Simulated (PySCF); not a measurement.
# C₃H₄N₂OSi: core binding energies at several levels of theory, part 2 of 4

PySCF 2.14.0. Atoms count from 0. Earlier steps stand in the parts before.

### 5 X-ray photoelectron lines: PBE0, X2C

The job: settings as JSON, then the geometry in Å.

```
{"job": {"kind": "xps", "xc": "PBE0"}, "charge": 0, "multiplicity": 1}
N     -1.198020     2.163615     1.165510
C     -1.085690     1.103520     0.719091
C     -0.840597    -0.248175     0.167128
C     -2.058273    -0.752381    -0.493679
N     -3.000901    -1.181074    -1.005194
O      0.217713    -0.269204    -0.723654
Si     1.839466    -0.022140    -0.303440
H     -0.660702    -0.912515     1.039655
H      2.613740    -0.466958    -1.486991
H      2.133392    -0.854567     0.902184
H      2.077784     1.415056     0.004895
```

With the program's defaults for keys left out, this is: delta-SCF UKS PBE0, pcX-2 on the ionised atom, pcseg-1 elsewhere, spin-free X2C.

Log:

```text
ground state, core basis on atom 0 (N), 153 functions
  cycle   1  E = -590.94194017  |g| = 8.28e-01
  cycle   2  E = -590.37213028  |g| = 1.84e+00
  cycle   3  E = -591.07917815  |g| = 2.42e-01
  cycle   4  E = -591.08891238  |g| = 9.95e-02
  cycle   5  E = -591.09089740  |g| = 1.75e-02
  cycle   6  E = -591.09097025  |g| = 3.90e-03
  cycle   7  E = -591.09097131  |g| = 2.84e-03
  cycle   8  E = -591.09097344  |g| = 5.95e-04
  cycle   9  E = -591.09097407  |g| = 1.14e-04
  E(ground) = -591.09112199 Eh
hole in N 1s of atom 0
  cycle   1  E = -575.48723446  |g| = 1.85e+00
  cycle   2  E = -573.36005689  |g| = 2.56e+00
  cycle   3  E = -575.94909160  |g| = 6.68e-01
  cycle   4  E = -576.04021988  |g| = 5.94e-01
  cycle   5  E = -576.16350703  |g| = 1.92e-01
  cycle   6  E = -576.17279231  |g| = 1.21e-01
  cycle   7  E = -576.17906976  |g| = 1.34e-02
  cycle   8  E = -576.17922464  |g| = 6.77e-03
  cycle   9  E = -576.17928928  |g| = 3.75e-03
  cycle  10  E = -576.17932187  |g| = 2.23e-03
  cycle  11  E = -576.17933145  |g| = 1.15e-03
  cycle  12  E = -576.17933268  |g| = 4.01e-04
  E(ion) = -576.17952002 Eh   <S^2> = 0.7881   hole on atom = 1.000   binding energy = 405.765 eV
ground state, core basis on atom 1 (C), 153 functions
  cycle   1  E = -591.08386109  |g| = 7.05e-02
  cycle   2  E = -591.08210165  |g| = 9.97e-02
  cycle   3  E = -591.08391127  |g| = 3.79e-02
  cycle   4  E = -591.08419512  |g| = 1.06e-02
  cycle   5  E = -591.08421859  |g| = 7.35e-04
  cycle   6  E = -591.08421838  |g| = 1.98e-04
  E(ground) = -591.08440076 Eh
hole in C 1s of atom 1
  cycle   1  E = -579.78767564  |g| = 1.51e+00
  cycle   2  E = -575.65248558  |g| = 2.76e+00
  cycle   3  E = -579.92887212  |g| = 8.17e-01
  cycle   4  E = -580.07098949  |g| = 7.94e-01
  cycle   5  E = -580.31808447  |g| = 9.65e-02
  cycle   6  E = -580.32046106  |g| = 7.23e-02
  cycle   7  E = -580.32245528  |g| = 2.45e-02
  cycle   8  E = -580.32273255  |g| = 1.43e-02
  cycle   9  E = -580.32287835  |g| = 6.84e-03
  cycle  10  E = -580.32298421  |g| = 4.12e-03
  cycle  11  E = -580.32304931  |g| = 1.58e-03
  cycle  12  E = -580.32305679  |g| = 5.14e-04
  cycle  13  E = -580.32305636  |g| = 1.57e-04
  E(ion) = -580.32326662 Eh   <S^2> = 0.8024   hole on atom = 1.000   binding energy = 292.825 eV
ground state, core basis on atom 2 (C), 153 functions
  cycle   1  E = -591.08285975  |g| = 6.21e-02
  cycle   2  E = -591.08273375  |g| = 3.51e-02
  cycle   3  E = -591.08265229  |g| = 4.02e-02
  cycle   4  E = -591.08297514  |g| = 1.09e-02
  cycle   5  E = -591.08300006  |g| = 2.07e-03
  cycle   6  E = -591.08300186  |g| = 2.96e-04
  E(ground) = -591.08315316 Eh
hole in C 1s of atom 2
  cycle   1  E = -579.68322024  |g| = 1.52e+00
  cycle   2  E = -578.23777199  |g| = 2.34e+00
  cycle   3  E = -579.92713243  |g| = 8.38e-01
  cycle   4  E = -580.10480173  |g| = 5.46e-01
  cycle   5  E = -580.23087185  |g| = 5.84e-02
  cycle   6  E = -580.23230319  |g| = 1.03e-02
  cycle   7  E = -580.23236629  |g| = 2.76e-03
  cycle   8  E = -580.23237272  |g| = 1.63e-03
  cycle   9  E = -580.23237662  |g| = 1.10e-03
  cycle  10  E = -580.23237787  |g| = 5.46e-04
  cycle  11  E = -580.23237698  |g| = 4.27e-04
  E(ion) = -580.23256783 Eh   <S^2> = 0.7644   hole on atom = 1.000   binding energy = 295.259 eV
ground state, core basis on atom 5 (O), 153 functions
  cycle   1  E = -591.10999172  |g| = 9.41e-02
  cycle   2  E = -591.10971707  |g| = 5.47e-02
  cycle   3  E = -591.10987665  |g| = 4.65e-02
  cycle   4  E = -591.11023426  |g| = 6.91e-03
  cycle   5  E = -591.11024203  |g| = 2.82e-03
  cycle   6  E = -591.11024512  |g| = 3.02e-04
  E(ground) = -591.11005217 Eh
hole in O 1s of atom 5
  cycle   1  E = -570.47962407  |g| = 2.24e+00
  cycle   2  E = -569.94738957  |g| = 2.23e+00
  cycle   3  E = -571.13304243  |g| = 6.47e-01
  cycle   4  E = -571.09539545  |g| = 6.96e-01
  cycle   5  E = -571.30691820  |g| = 7.31e-02
  cycle   6  E = -571.30911131  |g| = 2.02e-02
  cycle   7  E = -571.30929049  |g| = 3.21e-03
  cycle   8  E = -571.30929494  |g| = 1.44e-03
  cycle   9  E = -571.30929476  |g| = 1.27e-03
  cycle  10  E = -571.30929548  |g| = 2.86e-04
  E(ion) = -571.30902195 Eh   <S^2> = 0.7585   hole on atom = 1.000   binding energy = 538.813 eV
ground state, core basis on atom 6 (Si), 164 functions
  cycle   1  E = -591.14868394  |g| = 2.17e-01
  cycle   2  E = -591.14787406  |g| = 9.60e-02
  cycle   3  E = -591.14775809  |g| = 9.59e-02
  cycle   4  E = -591.14943526  |g| = 1.23e-02
  cycle   5  E = -591.14945452  |g| = 7.33e-03
  cycle   6  E = -591.14946589  |g| = 3.38e-04
  E(ground) = -591.14931570 Eh
hole in Si 1s of atom 6
  cycle   1  E = -522.23709890  |g| = 4.38e+00
  cycle   2  E = -522.63346239  |g| = 1.89e+00
  cycle   3  E = -523.13223382  |g| = 5.98e-01
  cycle   4  E = -523.23715260  |g| = 3.94e-01
  cycle   5  E = -523.28836377  |g| = 1.81e-01
  cycle   6  E = -523.30181692  |g| = 5.45e-02
  cycle   7  E = -523.30300430  |g| = 7.93e-03
  cycle   8  E = -523.30302417  |g| = 4.16e-03
  cycle   9  E = -523.30303054  |g| = 1.77e-03
  cycle  10  E = -523.30303223  |g| = 2.61e-04
  E(ion) = -523.30290305 Eh   <S^2> = 0.7519   hole on atom = 1.000   binding energy = 1846.195 eV
hole in Si 2p of atom 6
  cycle   1  E = -586.84861870  |g| = 1.22e+00
  cycle   2  E = -586.91897662  |g| = 8.81e-01
  cycle   3  E = -587.14177931  |g| = 2.32e-01
  cycle   4  E = -587.15528619  |g| = 1.57e-01
  cycle   5  E = -587.16399579  |g| = 6.14e-02
  cycle   6  E = -587.16546366  |g| = 2.20e-02
  cycle   7  E = -587.16566616  |g| = 1.99e-03
  cycle   8  E = -587.16566935  |g| = 5.63e-04
  cycle   9  E = -587.16566921  |g| = 2.68e-04
  E(ion) = -587.16552499 Eh   <S^2> = 0.7525   hole on atom = 1.002   binding energy = 108.404 eV
  2p3/2 = 108.143 eV   2p1/2 = 108.763 eV
```

Wall time 54 s (1 thread of Arm Neoverse V1, shared host); peak memory 0.71 GiB.

Binding energies by hole, beside the orbital energy of the ground state; the difference holds orbital relaxation and, for a density functional, its self-interaction error:

```tsv
hole	stands for	environment	ΔSCF (eV; 2p as the shell's mean)	−ε (eV)	⟨S²⟩
N1s on N0	N0, N4	nitrile nitrogen	405.77	392.7	0.788
C1s on C1	C1, C3	nitrile carbon	292.83	280.4	0.802
C1s on C2	C2	sp3 CH bonded to O, α to a nitrile	295.26	283.2	0.764
O1s on O5	O5	oxygen bonded to C, Si	538.81	524.6	0.759
Si1s on Si6	Si6	silicon bonded to O, 3 H	1846.19	1808.2	0.752
Si2p on Si6	Si6	silicon bonded to O, 3 H	108.35	101.0	0.752
```

Each hole run stands for the others of its class of like atoms.

With the spin-orbit splitting: Si6 2p3/2 108.14, 2p1/2 108.76 eV. The table gives each 2p level as the mean over the whole 2p shell (two parts 2p3/2, one part 2p1/2), which differs a little from the single hole in the log.

### 6 Core holes by ΔSCF: PBE, X2C

Settings changed since step 5:

```diff
@@ -1,2 +1,2 @@
-{"job": {"kind": "xps", "xc": "PBE0"}, "charge": 0, "multiplicity": 1}
+{"job": {"kind": "xps", "xc": "PBE"}, "charge": 0, "multiplicity": 1}
 N     -1.198020     2.163615     1.165510
```

With the program's defaults for keys left out, this is: delta-SCF UKS PBE, pcX-2 on the ionised atom, pcseg-1 elsewhere, spin-free X2C.

Log:

```text
ground state, core basis on atom 0 (N), 153 functions
  cycle   1  E = -590.92145359  |g| = 8.52e-01
  cycle   2  E = -589.82155492  |g| = 2.41e+00
  cycle   3  E = -591.03240840  |g| = 4.29e-01
  cycle   4  E = -591.06538014  |g| = 1.71e-01
  cycle   5  E = -591.07123490  |g| = 4.15e-02
  cycle   6  E = -591.07162954  |g| = 1.38e-02
  cycle   7  E = -591.07165673  |g| = 8.59e-03
  cycle   8  E = -591.07167170  |g| = 1.43e-03
  cycle   9  E = -591.07167283  |g| = 2.34e-04
  E(ground) = -591.07184925 Eh
hole in N 1s of atom 0
  cycle   1  E = -575.48620540  |g| = 1.86e+00
  cycle   2  E = -570.57886532  |g| = 3.02e+00
  cycle   3  E = -575.46364955  |g| = 1.14e+00
  cycle   4  E = -575.73225400  |g| = 1.06e+00
  cycle   5  E = -576.06894496  |g| = 4.96e-01
  cycle   6  E = -576.10981940  |g| = 3.89e-01
  cycle   7  E = -576.17705647  |g| = 6.95e-02
  cycle   8  E = -576.17885511  |g| = 3.86e-02
  cycle   9  E = -576.17939946  |g| = 9.65e-03
  cycle  10  E = -576.17945376  |g| = 2.17e-03
  cycle  11  E = -576.17945661  |g| = 7.82e-04
  cycle  12  E = -576.17945664  |g| = 3.52e-04
  E(ion) = -576.17967592 Eh   <S^2> = 0.7743   hole on atom = 1.000   binding energy = 405.237 eV
ground state, core basis on atom 1 (C), 153 functions
  cycle   1  E = -591.06407629  |g| = 8.74e-02
  cycle   2  E = -591.05775599  |g| = 1.78e-01
  cycle   3  E = -591.06373018  |g| = 6.34e-02
  cycle   4  E = -591.06443701  |g| = 2.82e-02
  cycle   5  E = -591.06460616  |g| = 4.00e-03
  cycle   6  E = -591.06461024  |g| = 8.82e-04
  cycle   7  E = -591.06461115  |g| = 3.72e-04
  E(ground) = -591.06483455 Eh
hole in C 1s of atom 1
  cycle   1  E = -579.78608247  |g| = 1.52e+00
  cycle   2  E = -573.34792601  |g| = 3.15e+00
  cycle   3  E = -576.00627600  |g| = 1.81e+00
  cycle   4  E = -579.46624105  |g| = 1.37e+00
  cycle   5  E = -578.01140052  |g| = 1.54e+00
  cycle   6  E = -580.27603996  |g| = 3.20e-01
  cycle   7  E = -578.44127029  |g| = 1.66e+00
  cycle   8  E = -580.23650969  |g| = 4.01e-01
  cycle   9  E = -580.31788691  |g| = 1.25e-01
  cycle  10  E = -580.32186081  |g| = 8.82e-02
  cycle  11  E = -580.32501878  |g| = 2.46e-02
  cycle  12  E = -580.32529450  |g| = 1.13e-02
  cycle  13  E = -580.32535518  |g| = 3.88e-03
  cycle  14  E = -580.32536343  |g| = 6.91e-04
  cycle  15  E = -580.32536237  |g| = 2.66e-04
  E(ion) = -580.32562071 Eh   <S^2> = 0.7774   hole on atom = 1.000   binding energy = 292.229 eV
ground state, core basis on atom 2 (C), 153 functions
  cycle   1  E = -591.06289823  |g| = 7.65e-02
  cycle   2  E = -591.06229924  |g| = 5.94e-02
  cycle   3  E = -591.06144864  |g| = 8.60e-02
  cycle   4  E = -591.06293462  |g| = 2.56e-02
  cycle   5  E = -591.06306439  |g| = 6.79e-03
  cycle   6  E = -591.06307414  |g| = 1.01e-03
  cycle   7  E = -591.06307565  |g| = 4.33e-04
  E(ground) = -591.06326240 Eh
hole in C 1s of atom 2
  cycle   1  E = -579.68400592  |g| = 1.53e+00
  cycle   2  E = -573.91713799  |g| = 4.03e+00
  cycle   3  E = -579.55062150  |g| = 1.24e+00
  cycle   4  E = -579.69769343  |g| = 1.09e+00
  cycle   5  E = -580.22120984  |g| = 1.80e-01
  cycle   6  E = -580.23086102  |g| = 1.16e-01
  cycle   7  E = -580.23576633  |g| = 2.11e-02
  cycle   8  E = -580.23592646  |g| = 1.13e-02
  cycle   9  E = -580.23597373  |g| = 4.94e-03
  cycle  10  E = -580.23598554  |g| = 5.24e-04
  cycle  11  E = -580.23598744  |g| = 1.79e-04
  E(ion) = -580.23621988 Eh   <S^2> = 0.7615   hole on atom = 1.000   binding energy = 294.619 eV
ground state, core basis on atom 5 (O), 153 functions
  cycle   1  E = -591.08977798  |g| = 1.18e-01
  cycle   2  E = -591.08847203  |g| = 9.74e-02
  cycle   3  E = -591.08887969  |g| = 8.60e-02
  cycle   4  E = -591.09013802  |g| = 9.94e-03
  cycle   5  E = -591.09014862  |g| = 6.06e-03
  cycle   6  E = -591.09015781  |g| = 9.99e-04
  cycle   7  E = -591.09015738  |g| = 5.24e-04
  cycle   8  E = -591.09015815  |g| = 1.99e-04
  E(ground) = -591.08991664 Eh
hole in O 1s of atom 5
  cycle   1  E = -570.47020761  |g| = 2.26e+00
  cycle   2  E = -568.83450470  |g| = 2.82e+00
  cycle   3  E = -570.60664762  |g| = 1.23e+00
  cycle   4  E = -570.68226080  |g| = 1.17e+00
  cycle   5  E = -571.27846739  |g| = 2.25e-01
  cycle   6  E = -571.29995050  |g| = 7.54e-02
  cycle   7  E = -571.30234622  |g| = 1.31e-02
  cycle   8  E = -571.30239304  |g| = 7.38e-03
  cycle   9  E = -571.30241301  |g| = 3.64e-03
  cycle  10  E = -571.30241896  |g| = 2.55e-04
  E(ion) = -571.30205214 Eh   <S^2> = 0.7569   hole on atom = 1.000   binding energy = 538.455 eV
ground state, core basis on atom 6 (Si), 164 functions
  cycle   1  E = -591.13003493  |g| = 2.75e-01
  cycle   2  E = -591.12791124  |g| = 1.32e-01
  cycle   3  E = -591.12437356  |g| = 1.85e-01
  cycle   4  E = -591.13058257  |g| = 3.94e-02
  cycle   5  E = -591.13079849  |g| = 2.35e-02
  cycle   6  E = -591.13091285  |g| = 1.43e-03
  cycle   7  E = -591.13091372  |g| = 8.92e-04
  cycle   8  E = -591.13091527  |g| = 4.11e-04
  E(ground) = -591.13071867 Eh
hole in Si 1s of atom 6
  cycle   1  E = -522.25344924  |g| = 4.41e+00
  cycle   2  E = -520.03296642  |g| = 2.78e+00
  cycle   3  E = -513.01566416  |g| = 3.27e+00
  cycle   4  E = -522.80809698  |g| = 1.00e+00
  cycle   5  E = -522.70347331  |g| = 1.18e+00
  cycle   6  E = -523.26908754  |g| = 3.61e-01
  cycle   7  E = -523.30923906  |g| = 2.02e-01
  cycle   8  E = -523.32528564  |g| = 9.31e-02
  cycle   9  E = -523.32751969  |g| = 6.80e-02
  cycle  10  E = -523.32940418  |g| = 1.30e-02
  cycle  11  E = -523.32947661  |g| = 3.77e-03
  cycle  12  E = -523.32948418  |g| = 7.24e-04
  cycle  13  E = -523.32948413  |g| = 2.65e-04
  E(ion) = -523.32931494 Eh   <S^2> = 0.7514   hole on atom = 1.000   binding energy = 1844.970 eV
hole in Si 2p of atom 6
  cycle   1  E = -586.84034163  |g| = 1.23e+00
  cycle   2  E = -584.58622285  |g| = 1.85e+00
  cycle   3  E = -586.32442340  |g| = 1.29e+00
  cycle   4  E = -587.07616676  |g| = 3.70e-01
  cycle   5  E = -587.11154569  |g| = 3.27e-01
  cycle   6  E = -587.14168752  |g| = 2.07e-01
  cycle   7  E = -587.15975680  |g| = 5.52e-02
  cycle   8  E = -587.16107624  |g| = 1.34e-02
  cycle   9  E = -587.16114336  |g| = 6.23e-03
  cycle  10  E = -587.16115760  |g| = 1.73e-03
  cycle  11  E = -587.16115810  |g| = 4.53e-04
  E(ion) = -587.16096904 Eh   <S^2> = 0.7517   hole on atom = 1.002   binding energy = 108.022 eV
  2p3/2 = 107.747 eV   2p1/2 = 108.375 eV
```

It took 26 s on 1 thread of Arm Neoverse V1, shared host; peak memory 0.62 GiB.

The holes in one table. −ε is the ground-state orbital energy:

```tsv
hole	stands for	environment	ΔSCF (eV; 2p as the shell's mean)	−ε (eV)	⟨S²⟩
N1s on N0	N0, N4	nitrile nitrogen	405.24	381.7	0.774
C1s on C1	C1, C3	nitrile carbon	292.23	271.0	0.777
C1s on C2	C2	sp3 CH bonded to O, α to a nitrile	294.62	273.8	0.761
O1s on O5	O5	oxygen bonded to C, Si	538.46	512.1	0.757
Si1s on Si6	Si6	silicon bonded to O, 3 H	1844.97	1784.9	0.751
Si2p on Si6	Si6	silicon bonded to O, 3 H	107.96	95.5	0.752
```

Each hole run stands for the others of its class of like atoms.

With the spin-orbit splitting: Si6 2p3/2 107.75, 2p1/2 108.38 eV. The table gives each 2p level as the mean over the whole 2p shell (two parts 2p3/2, one part 2p1/2), which differs a little from the single hole in the log.

(Continued in part 3 of 4.)
